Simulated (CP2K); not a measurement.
# Si4H10 (SMILES [SiH3][SiH]([SiH3])[SiH3]) at 4 levels

We compute a comparison of 4 runs (BLYP-D3(BJ)/DZVP-MOLOPT-SR-GTH, PBE/DZVP-MOLOPT-SR-GTH, PBE/TZV2P-MOLOPT-PBE-GTH, revPBE-D3(BJ)/TZV2P-MOLOPT-PBE-GTH) of Si4H10. 

Program for the calculation: CP2K 2026.2.

## Step 1: The molecule

The species is Si4H10 (14 atoms), meant as a singlet with charge 0. As SMILES, `[SiH3][SiH]([SiH3])[SiH3]`. The coordinates come from a PBE0-D4/def2-TZVP relaxation.

Bond lengths: Si1–Si2 2.337 Å, Si2–Si3 2.337 Å, Si2–Si4 2.337 Å, Si1–H5 1.488 Å, Si1–H6 1.488 Å, Si1–H7 1.488 Å, Si2–H8 1.492 Å, Si3–H9 1.488 Å, Si3–H10 1.488 Å, Si3–H11 1.488 Å, Si4–H12 1.488 Å, Si4–H13 1.488 Å, Si4–H14 1.488 Å. Some angles: Si1–Si2–Si3 109.6°, Si1–Si2–Si4 109.6°, Si3–Si2–Si4 109.6°, Si1–Si2–H8 109.3°, Si3–Si2–H8 109.3°, Si4–Si2–H8 109.3°, Si2–Si1–H5 110.8°, Si2–Si1–H6 110.8°, Si2–Si1–H7 109.2°, Si2–Si3–H9 109.2°.

## Step 2: The energy at BLYP-D3(BJ)/DZVP-MOLOPT-SR-GTH (core potential) (run 1)

molecule.inp

```
&FORCE_EVAL
  METHOD Quickstep
  &DFT
    BASIS_SET_FILE_NAME BASIS_MOLOPT
    POTENTIAL_FILE_NAME GTH_POTENTIALS
    CHARGE 0
    MULTIPLICITY 1
    &QS
      METHOD GPW
      EPS_DEFAULT 1.0E-10
    &END QS
    &MGRID
      CUTOFF 400
      REL_CUTOFF 50
      NGRIDS 4
    &END MGRID
    &POISSON
      PERIODIC NONE
      POISSON_SOLVER MULTIPOLE
    &END POISSON
    &SCF
      SCF_GUESS ATOMIC
      EPS_SCF 1.0E-06
      MAX_SCF 100
      ADDED_MOS 5
      &DIAGONALIZATION
        ALGORITHM STANDARD
      &END DIAGONALIZATION
      &MIXING
        METHOD BROYDEN_MIXING
        ALPHA 0.3
        NBUFFER 8
      &END MIXING
    &END SCF
    &XC
      &XC_FUNCTIONAL BLYP
      &END XC_FUNCTIONAL
      &VDW_POTENTIAL
        POTENTIAL_TYPE PAIR_POTENTIAL
        &PAIR_POTENTIAL
          TYPE DFTD3(BJ)
          PARAMETER_FILE_NAME dftd3.dat
          REFERENCE_FUNCTIONAL BLYP
          R_CUTOFF 15
        &END PAIR_POTENTIAL
      &END VDW_POTENTIAL
    &END XC
    &PRINT
      &MOMENTS
        PERIODIC F
        REFERENCE COM
        MAX_MOMENT 1
      &END MOMENTS
      &MO ON
        ENERGIES T
        OCCUPATION_NUMBERS T
        NDIGITS 6
        &EACH
          QS_SCF 0
        &END EACH
        ADD_LAST NUMERIC
      &END MO
      &HIRSHFELD OFF
      &END HIRSHFELD
    &END PRINT
  &END DFT
  &SUBSYS
    &CELL
      ABC [angstrom] 11.7 13.1 11.8
      PERIODIC NONE
    &END CELL
    &COORD
      UNIT bohr
      Si    -2.9982395     0.8499421    -2.7745337
      Si    -0.8271331    -0.0629657     0.9619840
      Si     2.1240522     3.1202024     1.7784024
      Si     1.2472948    -3.9418175     0.5621557
      H     -4.8921230    -1.1488212    -3.3424342
      H     -4.3227674     3.3222708    -2.5808179
      H     -1.1633910     0.9785947    -4.9011748
      H     -2.6636068    -0.2025031     3.0978847
      H      3.9514362     3.2546753    -0.3542670
      H      3.5438223     2.5822163     4.1446607
      H      0.8553467     5.6162471     2.0323815
      H      2.6541770    -4.5684129     2.9142600
      H      3.0778914    -3.7948535    -1.5669231
      H     -0.5867600    -6.0047559     0.0284404
    &END COORD
    &TOPOLOGY
      &CENTER_COORDINATES
      &END CENTER_COORDINATES
    &END TOPOLOGY
    &KIND Si
      BASIS_SET DZVP-MOLOPT-SR-GTH-q4
      POTENTIAL GTH-BLYP-q4
    &END KIND
    &KIND H
      BASIS_SET DZVP-MOLOPT-SR-GTH-q1
      POTENTIAL GTH-BLYP-q1
    &END KIND
  &END SUBSYS
&END FORCE_EVAL

&GLOBAL
  PROJECT molecule
  RUN_TYPE ENERGY
  PRINT_LEVEL MEDIUM
&END GLOBAL
```

Run with:

```sh
$ OMP_NUM_THREADS=1 cp2k.psmp -i molecule.inp -o molecule.out
```

What it wrote:

```text
CP2K| version string:                                       CP2K version 2026.2
[...]
 GLOBAL| Method name                                                        CP2K
[...]
 GLOBAL| Run type                                                         ENERGY
[...]
 DFT| Spin restricted Kohn-Sham (RKS) calculation                            RKS
 DFT| Multiplicity                                                             1
[...]
 DFT| Charge                                                                   0
[...]
 FUNCTIONAL| BECKE88:
 FUNCTIONAL| LYP:
[...]
 QS| Method:                                                                 GPW
[...]
 QS| Density cutoff [a.u.]:                                                200.0
[...]
 QS| Relative density cutoff [a.u.]:                                        25.0
[...]
                             - Atoms:                                         14
[...]
                             - Spherical basis functions:                    102
[...]
 Number of electrons:                                                         26
[...]
     1 NoMix/Diag. 0.30E+00    3.2     1.16348664       -20.0632143502 -2.01E+01
[...]
  *** SCF run converged in    18 steps ***
[...]
  Overlap energy of the core charge distribution:               0.00000008428364
  Self energy of the core charge distribution:                -55.13670930125800
  Core Hamiltonian energy:                                     13.65846250329796
  Hartree energy:                                              28.19965550894229
  Exchange-correlation energy:                                 -8.16812226211278
  Dispersion energy:                                           -0.03072198805351
  Total energy:                                               -21.47743545490041
[...]
 ENERGY| Total FORCE_EVAL ( QS ) energy [hartree]            -21.477435454900405
[...]
```

Run time: 79 s. Hardware: 1 thread of Intel Xeon Platinum 8259CL at 2.50GHz (Skylake/Cascade Lake), shared host; peak memory 2.4 GiB.

## Step 3: The energy at PBE/DZVP-MOLOPT-SR-GTH (core potential) (run 2)

molecule.xyz

```xyz
14

Si    -1.586600     0.449770    -1.468220
Si    -0.437700    -0.033320     0.509060
Si     1.124000     1.651140     0.941090
Si     0.660040    -2.085920     0.297480
H     -2.588800    -0.607930    -1.768740
H     -2.287510     1.758070    -1.365710
H     -0.615640     0.517850    -2.593590
H     -1.409520    -0.107160     1.639330
H      2.091010     1.722300    -0.187470
H      1.875310     1.366450     2.193260
H      0.452630     2.971990     1.075490
H      1.404530    -2.417500     1.542160
H      1.628750    -2.008150    -0.829180
H     -0.310500    -3.177580     0.015050
```

run.inp

```
&GLOBAL
    PROJECT_NAME run
    RUN_TYPE ENERGY
    PRINT_LEVEL MEDIUM
&END

&FORCE_EVAL
    METHOD Quickstep
    &DFT
        BASIS_SET_FILE_NAME BASIS_MOLOPT
        POTENTIAL_FILE_NAME GTH_POTENTIALS
        CHARGE 0
        MULTIPLICITY 1
        # Quickstep
        &QS
            METHOD GPW
            EPS_DEFAULT 1.0E-10
        &END
        # plane-wave cutoff in Ry
        &MGRID
            CUTOFF 400
            REL_CUTOFF 50
            NGRIDS 4
        &END
        &POISSON
            PERIODIC NONE
            POISSON_SOLVER MULTIPOLE
        &END
        &SCF
            SCF_GUESS ATOMIC
            EPS_SCF 1.0E-06
            MAX_SCF 80
            ADDED_MOS 3
            &DIAGONALIZATION
                ALGORITHM STANDARD
            &END
            &MIXING
                METHOD PULAY_MIXING
                ALPHA 0.2
                NBUFFER 4
            &END
        &END
        &XC
            &XC_FUNCTIONAL PBE
            &END
        &END
        # extra output
        &PRINT
            &MOMENTS
                PERIODIC F
                REFERENCE COM
                MAX_MOMENT 1
            &END
            &MO ON
                ENERGIES T
                OCCUPATION_NUMBERS T
                NDIGITS 6
                &EACH
                    QS_SCF 0
                &END
                ADD_LAST NUMERIC
            &END
            &HIRSHFELD OFF
            &END
        &END
    &END
    # structure
    &SUBSYS
        &CELL
            ABC [angstrom] 11.7 13.1 11.8
            PERIODIC NONE
        &END
        &TOPOLOGY
            COORD_FILE_NAME molecule.xyz
            COORD_FILE_FORMAT XYZ
            &CENTER_COORDINATES
            &END
        &END
        &KIND Si
            BASIS_SET DZVP-MOLOPT-SR-GTH-q4
            POTENTIAL GTH-PBE-q4
        &END
        &KIND H
            BASIS_SET DZVP-MOLOPT-SR-GTH-q1
            POTENTIAL GTH-PBE-q1
        &END
    &END
&END
```

Run with:

```sh
$ OMP_NUM_THREADS=1 cp2k.psmp -i run.inp > run.out 2>&1
```

What it wrote:

```text
CP2K| version string:                                       CP2K version 2026.2
[...]
 GLOBAL| Method name                                                        CP2K
[...]
 GLOBAL| Run type                                                         ENERGY
[...]
 DFT| Spin restricted Kohn-Sham (RKS) calculation                            RKS
 DFT| Multiplicity                                                             1
[...]
 DFT| Charge                                                                   0
[...]
 FUNCTIONAL| PBE:
 QS| Method:                                                                 GPW
[...]
 QS| Density cutoff [a.u.]:                                                200.0
[...]
 QS| Relative density cutoff [a.u.]:                                        25.0
[...]
                             - Atoms:                                         14
[...]
                             - Spherical basis functions:                    102
[...]
 Number of electrons:                                                         26
[...]
     1 NoMix/Diag. 0.20E+00    3.4     1.16277361       -20.1323130827 -2.01E+01
[...]
    14 Pulay/Diag. 0.20E+00    4.4     0.00000060       -21.5526144386 -8.24E-06
  *** SCF run converged in    14 steps ***
[...]
  Overlap energy of the core charge distribution:               0.00000008428361
  Self energy of the core charge distribution:                -55.13670930125800
  Core Hamiltonian energy:                                     13.54674728905329
  Hartree energy:                                              28.27250068154205
  Exchange-correlation energy:                                 -8.23515319220845
  Total energy:                                               -21.55261443858751
[...]
 ENERGY| Total FORCE_EVAL ( QS ) energy [hartree]            -21.552614438587508
[...]
```

Wall time 67 s (1 thread of Intel Xeon Platinum 8259CL at 2.50GHz (Skylake/Cascade Lake), shared host); peak memory 1.8 GiB.

Run 3 isn't shown in full; the table further down has it.

## Step 4: The energy at revPBE-D3(BJ)/TZV2P-MOLOPT-PBE-GTH (core potential) (run 4)

calc.inp

```
&GLOBAL
 PROJECT_NAME calc
 RUN_TYPE ENERGY
 PRINT_LEVEL MEDIUM
&END GLOBAL

&FORCE_EVAL
 METHOD Quickstep
 &DFT
  BASIS_SET_FILE_NAME BASIS_MOLOPT_UZH
  POTENTIAL_FILE_NAME POTENTIAL_UZH
  ! Quickstep
  &QS
   METHOD GPW
   EPS_DEFAULT 1.0E-10
  &END QS
  &MGRID
   CUTOFF 400
   REL_CUTOFF 50
   NGRIDS 4
  &END MGRID
  &POISSON
   PERIODIC NONE
   POISSON_SOLVER MULTIPOLE
  &END POISSON
  ! self-consistent field
  &SCF
   SCF_GUESS ATOMIC
   EPS_SCF 1.0E-06
   MAX_SCF 150
   ADDED_MOS 5
   &DIAGONALIZATION
    ALGORITHM STANDARD
   &END DIAGONALIZATION
   &MIXING
    METHOD BROYDEN_MIXING
    ALPHA 0.3
    NBUFFER 8
   &END MIXING
  &END SCF
  &XC
   &XC_FUNCTIONAL
    &PBE
     PARAMETRIZATION REVPBE
    &END PBE
   &END XC_FUNCTIONAL
   &VDW_POTENTIAL
    POTENTIAL_TYPE PAIR_POTENTIAL
    &PAIR_POTENTIAL
     TYPE DFTD3(BJ)
     PARAMETER_FILE_NAME dftd3.dat
     REFERENCE_FUNCTIONAL revPBE
     R_CUTOFF 15
    &END PAIR_POTENTIAL
   &END VDW_POTENTIAL
  &END XC
  ! extra output
  &PRINT
   &MOMENTS
    PERIODIC F
    REFERENCE COM
    MAX_MOMENT 1
   &END MOMENTS
   &MO ON
    ENERGIES T
    OCCUPATION_NUMBERS T
    NDIGITS 6
    &EACH
     QS_SCF 0
    &END EACH
    ADD_LAST NUMERIC
   &END MO
   &HIRSHFELD OFF
   &END HIRSHFELD
  &END PRINT
 &END DFT
 &SUBSYS
  &CELL
   ABC 11.7 13.1 11.8
   PERIODIC NONE
  &END CELL
  &COORD
   SCALED T
   Si   0.38566624   0.54218053   0.39253771
   Si   0.48386282   0.50530344   0.56010381
   Si   0.61734145   0.63388817   0.59671653
   Si   0.57768675   0.34861641   0.54217331
   H    0.30000812   0.46144008   0.36706992
   H    0.32575940   0.64205076   0.40122500
   H    0.46865427   0.54737748   0.29716737
   H    0.40080128   0.49966679   0.65588941
   H    0.69999188   0.63932023   0.50107585
   H    0.68155598   0.61215611   0.70283263
   H    0.55995940   0.73471641   0.60810636
   H    0.64131838   0.32330496   0.64765466
   H    0.66048248   0.35455305   0.44669364
   H    0.49473462   0.26528359   0.51823856
  &END COORD
  &KIND Si
   BASIS_SET TZV2P-MOLOPT-PBE-GTH-q4
   POTENTIAL GTH-PBE-q4
  &END KIND
  &KIND H
   BASIS_SET TZV2P-MOLOPT-PBE-GTH-q1
   POTENTIAL GTH-PBE-q1
  &END KIND
 &END SUBSYS
&END FORCE_EVAL
```

Run with:

```sh
$ OMP_NUM_THREADS=1 cp2k.psmp -i calc.inp -o calc.out
```

What it wrote:

```text
CP2K| version string:                                       CP2K version 2026.2
[...]
 GLOBAL| Method name                                                        CP2K
[...]
 GLOBAL| Run type                                                         ENERGY
[...]
 DFT| Spin restricted Kohn-Sham (RKS) calculation                            RKS
 DFT| Multiplicity                                                             1
[...]
 DFT| Charge                                                                   0
[...]
 FUNCTIONAL| PBE:
[...]
 QS| Method:                                                                 GPW
[...]
 QS| Density cutoff [a.u.]:                                                200.0
[...]
 QS| Relative density cutoff [a.u.]:                                        25.0
[...]
                             - Atoms:                                         14
[...]
                             - Spherical basis functions:                    256
[...]
 Number of electrons:                                                         26
[...]
     1 NoMix/Diag. 0.30E+00    3.7     0.63832636       -20.8386180533 -2.08E+01
[...]
  *** SCF run converged in    23 steps ***
[...]
  Overlap energy of the core charge distribution:               0.00000008568969
  Self energy of the core charge distribution:                -55.09662078102068
  Core Hamiltonian energy:                                     13.57268773291489
  Hartree energy:                                              28.21555752462872
  Exchange-correlation energy:                                 -8.32211995191478
  Dispersion energy:                                           -0.03117748038908
  Total energy:                                               -21.66167287009123
[...]
 ENERGY| Total FORCE_EVAL ( QS ) energy [hartree]            -21.661672870091234
[...]
```

Run time: 2.1 min. Hardware: 1 thread of Intel Xeon Platinum 8259CL at 2.50GHz (Skylake/Cascade Lake), shared host; peak memory 2.4 GiB.

## Step 5: The series

| run | level | core potential | iteration cap | energy (Eh) | dipole moment (D) | HOMO energy (eV) | LUMO energy (eV) | wall time |
| --- | --- | --- | --- | --- | --- | --- | --- | --- |
| 1 | BLYP-D3(BJ)/DZVP-MOLOPT-SR-GTH (core potential) | GTH-BLYP | 100 | -21.477435 | 0.12 | -6.74 | -0.53 | 79 s |
| 2 | PBE/DZVP-MOLOPT-SR-GTH (core potential) | GTH-PBE | 80 | -21.552614 | 0.08 | -6.91 | -0.79 | 67 s |
| 3 | PBE/TZV2P-MOLOPT-PBE-GTH (core potential) | GTH-PBE | 80 | -21.566212 | 0.11 | -6.96 | -1.01 | 99 s |
| 4 | revPBE-D3(BJ)/TZV2P-MOLOPT-PBE-GTH (core potential) | GTH-PBE | 150 | -21.661673 | 0.11 | -6.93 | -0.94 | 2.1 min |

## Step 6: Results

```
                quantity          value
     run 4: total energy   -21.66167 Eh
    run 4: dipole moment         0.11 D
      run 4: HOMO energy       -6.93 eV
      run 4: LUMO energy       -0.94 eV
    run 4: HOMO–LUMO gap        5.99 eV
run 4: dispersion energy  -81.86 kJ/mol
```

In words: The dipole moment (its size) runs from 0.08 D (PBE/DZVP-MOLOPT-SR-GTH) to 0.12 D (BLYP-D3(BJ)/DZVP-MOLOPT-SR-GTH). The HOMO–LUMO gap runs from 5.94 eV (PBE/TZV2P-MOLOPT-PBE-GTH) to 6.21 eV (BLYP-D3(BJ)/DZVP-MOLOPT-SR-GTH). The two ends differ in method and basis. Totals of different functionals can't be ranked against each other. All runs together took 6.1 min, the longest 2.1 min.
